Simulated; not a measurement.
# Ba3Zr: a trial structure relaxed

Where does Ba3Zr go from the start given, Cu3Au (L1_2) type (Pm-3m, No. 221)?

Method: DFT PBE, scalar-relativistic, plane waves, PAW.

## 1. The system as given

It takes space group Pm-3m (No. 221, cubic). The conventional cell has a = 5.017 Å, b = 5.017 Å, c = 5.017 Å, α = 90.00°, β = 90.00°, γ = 90.00°. Ba (site symmetry 4/mmm) is surrounded by 8 Ba at 3.55 Å and 4 Zr at 3.55 Å. Zr (site symmetry m-3m) has 12 Ba at 3.55 Å as nearest neighbours.

As a file:

```
Ba Zr
1.0
     5.01725    0.00000    0.00000
     0.00000    5.01725    0.00000
     0.00000    0.00000    5.01725
Ba Zr
3 1
Direct
  0.00000 0.50000 0.50000
  0.50000 0.00000 0.50000
  0.50000 0.50000 0.00000
  0.00000 0.00000 0.00000
```

This is candidate A: Cu3Au (L1_2) type (Pm-3m, No. 221).

## 2. Quick check of gap, pressure and forces (candidate A)

The input, input.yaml:

```yaml
crystal:
  lattice:
    - [5.0172509999, 0.0, 0.0]
    - [0.0, 5.0172509999, 0.0]
    - [0.0, 0.0, 5.0172509999]
  atoms:
    - { symbol: Ba, position: [0.0, 0.5, 0.5] }
    - { symbol: Ba, position: [0.5, 0.0, 0.5] }
    - { symbol: Ba, position: [0.5, 0.5, 0.0] }
    - { symbol: Zr, position: [0.0, 0.0, 0.0] }
basis:
  ecutwfc: 420
kpoints:
  mp_grid: { grid: [4, 4, 4] }
hamiltonian:
  xc: pbe
scf:
  occupations: { method: gaussian, width: 0.1 }
  lower_state_search: "off"
output:
  forces: true
  stress: true
  eigenvalues: true
```

Run with:

```bash
$ dft run input.yaml --threads 1 --pin off --max-ram 2560MiB --backend cpu --events-out ev --progress --plain --runs-dir out
```

The program printed (excerpt; [...] marks lines left out):

```text
Warning: RAYON_NUM_THREADS=1 ignored (pool sized by the plan → 1); use --threads N
[...]
Pseudopotentials: kind: paw
Pseudopotential: Ba, paw, valence charge 10, recommended cutoff 420 eV (normal), Ba.paw
Pseudopotential: Zr, paw, valence charge 12, recommended cutoff 420 eV (normal), Zr.paw
Functional definition: PBE
[...]
Crystal: 4 atoms, lattice volume = 126.298 Å³
Basis set: ecut = 420 eV, 2517 PW (Γ), exchange–correlation on 72×72×72 points (8 copies of the dense FFT grid, shifted against one another)
Bands: 26, of which v1, the nominal top of the filled ones, is band 21 counted from 1 (20 counted from 0)
Symmetry: 48 space group operations
Space group: Pm-3m (ITA 221), of the structure as read, at distance tolerance 5.0e-5 Å
k-points: 10 of 64
[...]
SCF iter   1: F=—  HF=-22029.163212 eV  |F-HF|=—  |Δ(HF+E_count)|=         —  Δρ=7.07e-3  dr2=1.95e-1  ethr=1.77e-3  ⟨swp⟩=7.3  Hψ=1337  notcnv=0
[...]
SCF iter   7: F=-22029.140067 eV  HF=-22029.140067 eV  |F-HF|=2.02e-9  |Δ(HF+E_count)|=   2.37e-8  Δρ=2.12e-6  dr2=5.06e-9  ethr=2.38e-10  ⟨swp⟩=7.7  Hψ=1239  notcnv=0
[...]
SCF converged after 7 iterations
Free energy (F): -22029.140067 eV
[...]
E sigma→0 (E₀):  -22029.122580 eV
Entropy (-TS):   -0.034975 eV (-8.744 meV/atom)
Fermi energy:    12.239058 eV
[...]
--- Forces (eV/Å), atoms counted from 1 ---
  atom   1  Ba     0.00000000    -0.00000000     0.00000000
  atom   2  Ba    -0.00000000    -0.00000000     0.00000000
  atom   3  Ba     0.00000000    -0.00000000     0.00000000
  atom   4  Zr     0.00000000    -0.00000000     0.00000000
[...]
--- Stress (GPa, compression-positive) ---
        7.785623      -0.000000       0.000000
       -0.000000       7.785623       0.000000
        0.000000       0.000000       7.785623
  P = ⅓ Tr σ = 7.7856 GPa (77.856 kbar)
--- Band table (eV; the first three rows and the last of 10) ---
  k-point 0: bands = ["-36.7493", "-15.9358", "-15.3415", "-15.3415", "-14.8108", "-14.8108", "-14.8108", "-2.0305", "-2.0305", "-2.0305", "-0.6431", "-0.6431", "-0.6431", "-0.0203", "-0.0203", "-0.0203", "8.9168", "10.0785", "10.3576", "10.3576", "10.8853", "10.8853", "10.8853", [...]
[...]
```

Run time: 2.7 s. Hardware: 1 thread of Arm Neoverse V1, shared host; peak memory 0.36 GiB.

From the probe: pressure 7.8 GPa, largest force 0.00 eV/Å, gap on this mesh none (metal). With stress or forces this large, a rough relaxation on a coarse mesh goes ahead of the careful one.

## 3. A loose first relaxation (candidate A)

Changes to input.yaml since step 2:

```diff
@@ -23 +23,6 @@
   eigenvalues: true
+relax:
+  adjacent_minimum: "off"
+  f_tol: 0.04
+  max_steps: 70
+  cell: { stress_tol: 0.4 }
```

Run with:

```bash
$ dft run input.yaml --threads 1 --pin off --max-ram 2560MiB --backend cpu --events-out ev --progress --plain --runs-dir out
```

The program printed:

```text
Warning: RAYON_NUM_THREADS=1 ignored (pool sized by the plan → 1); use --threads N
Engine: dft, aarch64-unknown-linux-gnu
Pseudopotentials: kind: paw
Pseudopotential: Ba, paw, valence charge 10, recommended cutoff 420 eV (normal), Ba.paw
Pseudopotential: Zr, paw, valence charge 12, recommended cutoff 420 eV (normal), Zr.paw
Functional definition: PBE
  parameter kappa = 0.804
  parameter beta = 0.06672455060314922
  exchange = pbe_x(kappa = kappa, mu = beta*pi^2/3)
  correlation = pbe_c(beta = beta)
Crystal: 4 atoms, lattice volume = 126.298 Å³
Basis set: ecut = 420 eV, 2517 PW (Γ), exchange–correlation on 72×72×72 points (8 copies of the dense FFT grid, shifted against one another)
Bands: 26, of which v1, the nominal top of the filled ones, is band 21 counted from 1 (20 counted from 0)
Symmetry: 48 space group operations
Space group: Pm-3m (ITA 221), of the structure as read, at distance tolerance 5.0e-5 Å
k-points: 10 of 64
Non-local potential: Ba, projectors of the file, l = 0: 3, l = 1: 2, l = 2: 2, l = 3: 2
Non-local potential: Zr, projectors of the file, l = 0: 3, l = 1: 2, l = 2: 2, l = 3: 2
PAW form: soft (Blöchl's): semilocal exchange-correlation on the pseudo side does not see the compensation charge
PAW one-centre angular grid: Ba, 194 points (default); XC on 64 Gauss nodes
PAW one-centre angular grid: Zr, 590 points (default); XC on 64 Gauss nodes
Initial density: superposition of atomic densities (neutral atoms: chi_scale 0, normalization atom), corrected by the library's trained network
Initial wavefunctions: pseudopotential atomic-orbital guess
Functional: x = pbe(κ = 0.804, μ = 0.2195149727645171), c = pbe(β = 0.06672455060314922)
SCF iter   1: F=—  HF=-22029.163212 eV  |F-HF|=—  |Δ(HF+E_count)|=         —  Δρ=7.07e-3  dr2=1.95e-1  ethr=1.77e-3  ⟨swp⟩=7.3  Hψ=1337  notcnv=0
preconditioner: auto → Kerker (q_TF=auto, 2.271 Å⁻¹)  [metal: Δε(μ)=0.059 eV  Ē_g=9.760 eV  σ=0.100 eV  W_gap=0.32  n_scr=26 (ndim 8)  ℏωp=17.5 eV  f_vac=0.000  D(μ)=5.48/eV (n_scr^D=56)]
SCF iter   2: F=—  HF=-22029.139867 eV  |F-HF|=—  |Δ(HF+E_count)|=   2.33e-2  Δρ=3.08e-3  dr2=1.23e-2  ethr=4.65e-4  ⟨swp⟩=2.3  Hψ=404  notcnv=0
SCF iter   3: F=—  HF=-22029.139810 eV  |F-HF|=—  |Δ(HF+E_count)|=   5.67e-5  Δρ=1.92e-3  dr2=4.26e-3  ethr=2.92e-5  ⟨swp⟩=1.9  Hψ=328  notcnv=0
SCF iter   4: F=—  HF=-22029.140031 eV  |F-HF|=—  |Δ(HF+E_count)|=   2.21e-4  Δρ=6.02e-4  dr2=4.97e-4  ethr=1.01e-5  ⟨swp⟩=1.3  Hψ=259  notcnv=0
SCF iter   5: F=—  HF=-22029.140056 eV  |F-HF|=—  |Δ(HF+E_count)|=   2.55e-5  Δρ=1.01e-4  dr2=2.08e-5  ethr=1.18e-6  ⟨swp⟩=1.8  Hψ=328  notcnv=0
SCF iter   6: F=—  HF=-22029.140067 eV  |F-HF|=—  |Δ(HF+E_count)|=   1.09e-5  Δρ=1.17e-5  dr2=1.87e-7  ethr=4.96e-8  ⟨swp⟩=1.9  Hψ=386  notcnv=0
SCF iter   7: F=-22029.140067 eV  HF=-22029.140067 eV  |F-HF|=2.02e-9  |Δ(HF+E_count)|=   2.37e-8  Δρ=2.12e-6  dr2=5.06e-9  ethr=2.38e-10  ⟨swp⟩=7.7  Hψ=1239  notcnv=0
SCF 1 converged in 7 iterations: F = -22029.140067 eV  dr2 = 5.06e-9
relax step   1: F+E_penalty+E_count = -22029.14006725 eV  Δ(F+E_penalty+E_count) = +0.000e0 eV  max|allowed force component| = 1.394e-29 eV/Å  Δτ_max = 0.0000 Å  P = +7.786 GPa  Ω = 126.298 Å³  (7 SCF iters, dr2 threshold 1.00e-7 eV, accepted)
Crystal: 4 atoms, lattice volume = 145.685 Å³
Basis set: ecut = 420 eV, 2897 PW (Γ), exchange–correlation on 72×72×72 points (8 copies of the dense FFT grid, shifted against one another)
Initial density: handed on by an earlier stage of this run
Initial wavefunctions: those handed on with the density
iter 1 solved again at ethr=2.15e-4 eV; its pass at ethr=3.10e-3 eV (dr2=9.03e-2 eV) is discarded
SCF iter   1: F=—  HF=-22029.828621 eV  |F-HF|=—  |Δ(HF+E_count)|=         —  Δρ=6.60e-3  dr2=9.27e-2  ethr=2.15e-4  ⟨swp⟩=1.8  Hψ=1742  notcnv=0
preconditioner: auto → Resta (q_TF=auto, 2.218 Å⁻¹)  ε∞=3.8  [insulator: Δε(μ)=0.128 eV  Ē_g=9.654 eV  σ=0.100 eV  W_gap=0.55  n_scr=26 (ndim 8)  ℏωp=16.3 eV  f_vac=0.000  D(μ)=6.45/eV (n_scr^D=56)  ε∞_Penn≈3.8]
SCF iter   2: F=—  HF=-22029.802145 eV  |F-HF|=—  |Δ(HF+E_count)|=   2.65e-2  Δρ=3.41e-3  dr2=2.65e-2  ethr=2.15e-4  ⟨swp⟩=2.6  Hψ=447  notcnv=0
SCF iter   3: F=—  HF=-22029.792471 eV  |F-HF|=—  |Δ(HF+E_count)|=   9.67e-3  Δρ=4.24e-4  dr2=4.51e-4  ethr=6.31e-5  ⟨swp⟩=2.0  Hψ=415  notcnv=0
SCF iter   4: F=—  HF=-22029.792489 eV  |F-HF|=—  |Δ(HF+E_count)|=   1.81e-5  Δρ=2.38e-4  dr2=2.95e-4  ethr=1.07e-6  ⟨swp⟩=2.0  Hψ=464  notcnv=0
SCF iter   5: F=—  HF=-22029.792478 eV  |F-HF|=—  |Δ(HF+E_count)|=   1.09e-5  Δρ=5.83e-5  dr2=1.35e-5  ethr=7.03e-7  ⟨swp⟩=1.7  Hψ=272  notcnv=0
SCF iter   6: F=—  HF=-22029.792479 eV  |F-HF|=—  |Δ(HF+E_count)|=   1.34e-6  Δρ=1.28e-5  dr2=7.11e-7  ethr=3.21e-8  ⟨swp⟩=2.1  Hψ=427  notcnv=0
SCF iter   7: F=-22029.792479 eV  HF=-22029.792479 eV  |F-HF|=6.92e-9  |Δ(HF+E_count)|=   1.51e-8  Δρ=2.38e-6  dr2=1.40e-8  ethr=9.52e-10  ⟨swp⟩=9.6  Hψ=1537  notcnv=0
SCF 2 converged in 7 iterations: F = -22029.792479 eV  dr2 = 1.40e-8
relax step   2: F+E_penalty+E_count = -22029.79247925 eV  Δ(F+E_penalty+E_count) = -6.524e-1 eV  max|allowed force component| = 4.404e-30 eV/Å  Δτ_max = 0.0000 Å  P = +3.353 GPa  Ω = 145.685 Å³  energy of the carried Pulay correction = -4.718e-4 eV  (7 SCF iters, dr2 threshold 4.00e-7 eV, accepted)
Crystal: 4 atoms, lattice volume = 164.746 Å³
Basis set: ecut = 420 eV, 3191 PW (Γ), exchange–correlation on 72×72×72 points (8 copies of the dense FFT grid, shifted against one another)
iter 1 solved again at ethr=4.94e-4 eV; its pass at ethr=3.10e-3 eV (dr2=2.08e-1 eV) is discarded
SCF iter   1: F=—  HF=-22030.080851 eV  |F-HF|=—  |Δ(HF+E_count)|=         —  Δρ=6.39e-3  dr2=2.11e-1  ethr=4.94e-4  ⟨swp⟩=1.8  Hψ=1775  notcnv=0
preconditioner: auto → Kerker (q_TF=auto, 2.173 Å⁻¹)  [metal: Δε(μ)=0.071 eV  Ē_g=9.632 eV  σ=0.100 eV  W_gap=0.38  n_scr=26 (ndim 8)  ℏωp=15.3 eV  f_vac=0.000  D(μ)=9.62/eV (n_scr^D=92)]
SCF iter   2: F=—  HF=-22030.057309 eV  |F-HF|=—  |Δ(HF+E_count)|=   2.35e-2  Δρ=3.17e-3  dr2=3.51e-2  ethr=4.94e-4  ⟨swp⟩=2.0  Hψ=344  notcnv=0
SCF iter   3: F=—  HF=-22030.052056 eV  |F-HF|=—  |Δ(HF+E_count)|=   5.25e-3  Δρ=7.79e-4  dr2=2.32e-3  ethr=8.35e-5  ⟨swp⟩=2.1  Hψ=428  notcnv=0
SCF iter   4: F=—  HF=-22030.051892 eV  |F-HF|=—  |Δ(HF+E_count)|=   1.65e-4  Δρ=4.24e-4  dr2=9.89e-4  ethr=5.53e-6  ⟨swp⟩=2.3  Hψ=439  notcnv=0
SCF iter   5: F=—  HF=-22030.051789 eV  |F-HF|=—  |Δ(HF+E_count)|=   1.03e-4  Δρ=1.32e-4  dr2=9.04e-5  ethr=2.36e-6  ⟨swp⟩=1.9  Hψ=346  notcnv=0
SCF iter   6: F=—  HF=-22030.051835 eV  |F-HF|=—  |Δ(HF+E_count)|=   4.58e-5  Δρ=1.77e-5  dr2=6.31e-7  ethr=2.15e-7  ⟨swp⟩=2.3  Hψ=422  notcnv=0
SCF iter   7: F=-22030.051835 eV  HF=-22030.051835 eV  |F-HF|=4.64e-8  |Δ(HF+E_count)|=   6.81e-8  Δρ=4.44e-6  dr2=8.59e-8  ethr=9.52e-10  ⟨swp⟩=9.5  Hψ=1680  notcnv=0
SCF 3 converged in 7 iterations: F = -22030.051835 eV  dr2 = 8.59e-8
relax step   3: F+E_penalty+E_count = -22030.05183455 eV  Δ(F+E_penalty+E_count) = -2.594e-1 eV  max|allowed force component| = 6.681e-30 eV/Å  Δτ_max = 0.0000 Å  P = +1.082 GPa  Ω = 164.746 Å³  energy of the carried Pulay correction = -8.750e-4 eV  (7 SCF iters, dr2 threshold 4.00e-7 eV, accepted)
Crystal: 4 atoms, lattice volume = 175.674 Å³
Basis set: ecut = 420 eV, 3407 PW (Γ), exchange–correlation on 72×72×72 points (8 copies of the dense FFT grid, shifted against one another)
iter 1 solved again at ethr=2.45e-4 eV; its pass at ethr=3.10e-3 eV (dr2=1.03e-1 eV) is discarded
SCF iter   1: F=—  HF=-22030.098244 eV  |F-HF|=—  |Δ(HF+E_count)|=         —  Δρ=3.81e-3  dr2=1.04e-1  ethr=2.45e-4  ⟨swp⟩=2.0  Hψ=1630  notcnv=0
preconditioner: auto → Kerker (q_TF=auto, 2.149 Å⁻¹)  [metal: Δε(μ)=0.040 eV  Ē_g=9.586 eV  σ=0.100 eV  W_gap=0.22  n_scr=26 (ndim 8)  ℏωp=14.8 eV  f_vac=0.000  D(μ)=11.52/eV (n_scr^D=122)]
SCF iter   2: F=—  HF=-22030.089513 eV  |F-HF|=—  |Δ(HF+E_count)|=   8.73e-3  Δρ=1.54e-3  dr2=1.15e-2  ethr=2.45e-4  ⟨swp⟩=2.1  Hψ=351  notcnv=0
SCF iter   3: F=—  HF=-22030.088168 eV  |F-HF|=—  |Δ(HF+E_count)|=   1.34e-3  Δρ=4.43e-4  dr2=6.84e-4  ethr=2.74e-5  ⟨swp⟩=2.2  Hψ=395  notcnv=0
SCF iter   4: F=—  HF=-22030.088232 eV  |F-HF|=—  |Δ(HF+E_count)|=   6.39e-5  Δρ=2.38e-4  dr2=3.71e-4  ethr=1.63e-6  ⟨swp⟩=2.3  Hψ=469  notcnv=0
SCF iter   5: F=—  HF=-22030.088310 eV  |F-HF|=—  |Δ(HF+E_count)|=   7.72e-5  Δρ=7.28e-5  dr2=3.34e-5  ethr=8.82e-7  ⟨swp⟩=2.0  Hψ=392  notcnv=0
SCF iter   6: F=—  HF=-22030.088309 eV  |F-HF|=—  |Δ(HF+E_count)|=   9.75e-7  Δρ=1.72e-5  dr2=1.43e-6  ethr=7.94e-8  ⟨swp⟩=2.1  Hψ=364  notcnv=0
SCF iter   7: F=-22030.088309 eV  HF=-22030.088309 eV  |F-HF|=1.28e-7  |Δ(HF+E_count)|=   2.17e-7  Δρ=5.90e-6  dr2=1.55e-7  ethr=9.52e-10  ⟨swp⟩=9.3  Hψ=1587  notcnv=0
SCF 4 converged in 7 iterations: F = -22030.088309 eV  dr2 = 1.55e-7
relax step   4: F+E_penalty+E_count = -22030.08830869 eV  Δ(F+E_penalty+E_count) = -3.647e-2 eV  max|allowed force component| = 4.758e-30 eV/Å  Δτ_max = 0.0000 Å  P = +0.042 GPa  Ω = 175.674 Å³  energy of the carried Pulay correction = -1.084e-3 eV  (7 SCF iters, dr2 threshold 4.00e-7 eV, accepted)
Basis set: ecut = 420 eV, 3407 PW (Γ), exchange–correlation on 80×80×80 points (8 copies of the dense FFT grid, shifted against one another)
Initial wavefunctions: pseudopotential atomic-orbital guess (no wavefunctions were taken with the density)
iter 1 solved again at ethr=2.26e-7 eV; its pass at ethr=3.10e-3 eV (dr2=9.48e-5 eV) is discarded
SCF iter   1: F=—  HF=-22030.095232 eV  |F-HF|=—  |Δ(HF+E_count)|=         —  Δρ=2.59e-4  dr2=1.74e-5  ethr=2.26e-7  ⟨swp⟩=3.7  Hψ=2150  notcnv=0
preconditioner: auto → Kerker (q_TF=auto, 2.149 Å⁻¹)  [metal: Δε(μ)=0.012 eV  Ē_g=9.589 eV  σ=0.100 eV  W_gap=0.07  n_scr=26 (ndim 8)  ℏωp=14.8 eV  f_vac=0.000  D(μ)=11.85/eV (n_scr^D=122)]
SCF iter   2: F=—  HF=-22030.095291 eV  |F-HF|=—  |Δ(HF+E_count)|=   5.87e-5  Δρ=1.39e-4  dr2=4.75e-6  ethr=4.15e-8  ⟨swp⟩=2.1  Hψ=472  notcnv=0
SCF iter   3: F=—  HF=-22030.095311 eV  |F-HF|=—  |Δ(HF+E_count)|=   1.96e-5  Δρ=3.90e-6  dr2=1.30e-8  ethr=1.13e-8  ⟨swp⟩=2.0  Hψ=463  notcnv=0
SCF iter   4: F=—  HF=-22030.095310 eV  |F-HF|=—  |Δ(HF+E_count)|=   1.13e-6  Δρ=7.82e-7  dr2=1.64e-9  ethr=3.10e-11  ⟨swp⟩=2.0  Hψ=476  notcnv=0
iter 5 did not close the SCF: its close was put off for the readings that it lacked (scf_convergence_deferred on its scf_iter line)
SCF iter   5: F=-22030.095310 eV  HF=-22030.095310 eV  |F-HF|=3.27e-11  |Δ(HF+E_count)|=  5.89e-10  Δρ=1.98e-7  dr2=1.29e-10  ethr=3.90e-12  ⟨swp⟩=2.1  Hψ=452  notcnv=0
SCF iter   6: F=-22030.095310 eV  HF=-22030.095310 eV  |F-HF|=0.00e0  |Δ(HF+E_count)|=  1.82e-11  Δρ=6.05e-8  dr2=1.13e-11  ethr=1.00e-12  ⟨swp⟩=2.2  Hψ=794  notcnv=0
SCF 5 converged in 6 iterations: F = -22030.095310 eV  dr2 = 1.13e-11
relax step   5: F+E_penalty+E_count = -22030.09530966 eV  Δ(F+E_penalty+E_count) = -7.001e-3 eV  max|allowed force component| = 2.071e-30 eV/Å  Δτ_max = 0.0000 Å  P = +0.114 GPa  Ω = 175.674 Å³  stress off target by 1.14e-1 GPa  SCF on the basis re-selected at this cell (its energy is not comparable with the rows above)  (6 SCF iters)
basis re-selected at this cell: Δ(F+E_penalty+E_count) = -7.001e-3 eV, ΔP = +0.073 GPa vs the last step (what re-selecting the basis moved, of the pressure what is left beyond the Pulay correction that the steps carried, after the strain that the cell walked since its last selection, with what the two solves' SCF thresholds leave and, on support functions, any second-order correction that the steps lacked; it is no measure of the basis error at this ecutwfc). The dense FFT grid was sized anew with the basis: this SCF ran on 40×40×40 points, the steps before it on 36×36×36, so part of this shift can come from that change (see relax.cell in the input reference). This SCF's stress stands 1.14e-1 GPa from its target on what of the cell is left free (relax.cell.stress_tol is 4.00e-1 GPa) and its largest allowed force component is 2.07e-30 eV/Å (relax.f_tol is 4.00e-2 eV/Å): within both
SCF converged after 6 iterations
Free energy (F): -22030.095310 eV
Harris-Foulkes:  -22030.095310 eV  (|F-HF|=0.00e0)
Internal energy: -22030.036087 eV  (E = F + TS)
E sigma→0 (E₀):  -22030.065699 eV
Entropy (-TS):   -0.059222 eV (-14.806 meV/atom)
Fermi energy:    8.292925 eV
--- Per-component energies (eV) ---
  E_band       = -333.684014
  E_kinetic    = 833.090933
  E_local      = -1792.024059  (includes V_loc(G=0)·N_el)
  E_nonlocal   = 255.073121
  E_hartree    = 575.303922
  E_xc         = -661.079444
  E_vxc        = -591.838071  (∫ρ·V_xc dr)
  E_paw        = -18632.437045  (= ΣΔE_a)
  E_vpaw       = -188.593762  (= ΣTr[D̂ρ^β])
  E_aug_tail   = 0.000019  (compensation charges beyond the density's cutoff)
  E_ewald      = -2607.963535
  E_smearing   = -0.059222  (= −TS)
  E_closure    = -0.000000  (closes the sum)
  Σ components = -22030.095310   (vs F -22030.095310, Δ=0.00e0)
--- Forces (eV/Å), atoms counted from 1 ---
  atom   1  Ba     0.00000000     0.00000000     0.00000000
  atom   2  Ba    -0.00000000     0.00000000     0.00000000
  atom   3  Ba    -0.00000000     0.00000000     0.00000000
  atom   4  Zr    -0.00000000     0.00000000    -0.00000000
  max |Σ_I F_I| component: 4.67e-30 eV/Å
--- Stress (GPa, compression-positive) ---
        0.114097      -0.000000       0.000000
       -0.000000       0.114097       0.000000
        0.000000       0.000000       0.114097
  P = ⅓ Tr σ = 0.1141 GPa (1.141 kbar)
--- Band table (eV; the first three rows and the last of 10) ---
  k-point 0: bands = ["-41.2926", "-19.9155", "-19.7364", "-19.7364", "-19.2815", "-19.2815", "-19.2815", "-5.5638", "-5.5638", "-5.5638", "-4.9325", "-4.9325", "-4.9325", "-4.6822", "-4.6822", "-4.6822", "5.0468", "6.7802", "7.1429", "7.1429", "7.6392", "7.6392", "7.6392", "9.9027", "9.9027", "9.9027"]
  k-point 1: bands = ["-41.2926", "-19.8947", "-19.7604", "-19.7361", "-19.2815", "-19.2815", "-19.2787", "-5.4997", "-5.4997", "-5.4609", "-4.9676", "-4.9676", "-4.9495", "-4.8424", "-4.7283", "-4.7283", "5.5254", "7.1265", "7.3600", "7.5061", "7.8318", "7.9691", "7.9691", "9.4650", "9.7314", "9.8776"]
  k-point 2: bands = ["-41.2926", "-19.8616", "-19.7966", "-19.7358", "-19.2814", "-19.2814", "-19.2760", "-5.4138", "-5.4138", "-5.1978", "-5.1614", "-5.0323", "-5.0323", "-4.9663", "-4.7664", "-4.7664", "6.4216", "6.9363", "7.9300", "7.9720", "8.1650", "8.7209", "8.7209", "8.9228", "8.9918", "8.9918"]
  k-point 9: bands = ["-41.2926", "-19.7949", "-19.7949", "-19.7949", "-19.2822", "-19.2822", "-19.2822", "-5.9441", "-5.4360", "-5.4360", "-5.4360", "-4.7655", "-4.7655", "-4.6327", "-4.6327", "-4.6327", "6.1823", "7.2766", "7.2766", "7.2766", "8.9931", "8.9931", "9.5954", "9.5954", "9.5954", "9.8078"]
--- Relaxed structure (4 steps of the walk, 4 accepted, 1 SCFs on fresh bases) ---
  F+E_penalty+E_count = -22030.09530966 eV   max|allowed force component| = 2.071e-30 eV/Å   (the final SCF, on the basis selected at the relaxed cell)
  cell:  # Å, volume = 175.6738 Å³
    - [5.600614202377699, 1.9660534848953034e-33, 2.0543252740130515e-33]
    - [2.7364254626501977e-33, 5.600614202377699, 7.703719777548943e-34]
    - [2.0543252740130515e-33, 7.703719777548943e-34, 5.600614202377699]
  atoms:
    - { symbol: Ba, position: [-1.7193800368748977e-35, 0.5, 0.5] }
    - { symbol: Ba, position: [0.5, 8.796828095679596e-36, 0.5] }
    - { symbol: Ba, position: [0.5, 0.5, 9.196683918178005e-36] }
    - { symbol: Zr, position: [-1.8793223658844881e-35, -5.198125692881962e-36, -5.1981256928838554e-36] }
```

It took 17 s on 1 thread of Arm Neoverse V1, shared host; peak memory 0.41 GiB.

Relaxation path:

```
step  E - E(step 1) (eV/cell)  largest force component (eV/Å)  pressure (GPa)  volume (Å³)
   1                   0.0000                          0.0000            7.79       126.30
   2                  -0.6524                          0.0000            3.35       145.68
   3                  -0.9118                          0.0000            1.08       164.75
   4                  -0.9482                          0.0000            0.04       175.67
   5                  -0.9552                          0.0000            0.11       175.67
```

Step 1 is the start. Step 5 repeats the geometry before it on a plane-wave basis chosen anew for that cell, so its energy need not be comparable with the rows above.

|  | before | after | change |
| --- | --- | --- | --- |
| a (Å) | 5.017 | 5.601 | +11.6 % |
| b (Å) | 5.017 | 5.601 | +11.6 % |
| c (Å) | 5.017 | 5.601 | +11.6 % |
| volume (Å³/atom) | 31.57 | 43.92 | +39.1 % |
| shortest distance (Å) | 3.548 | 3.960 | +11.6 % |
| space group (0.01 Å) | Pm-3m | Pm-3m | same |

The run keeps the 48 symmetry operations of the start, so it could not have lowered the symmetry.

(Part 1 of 2 ends here.)
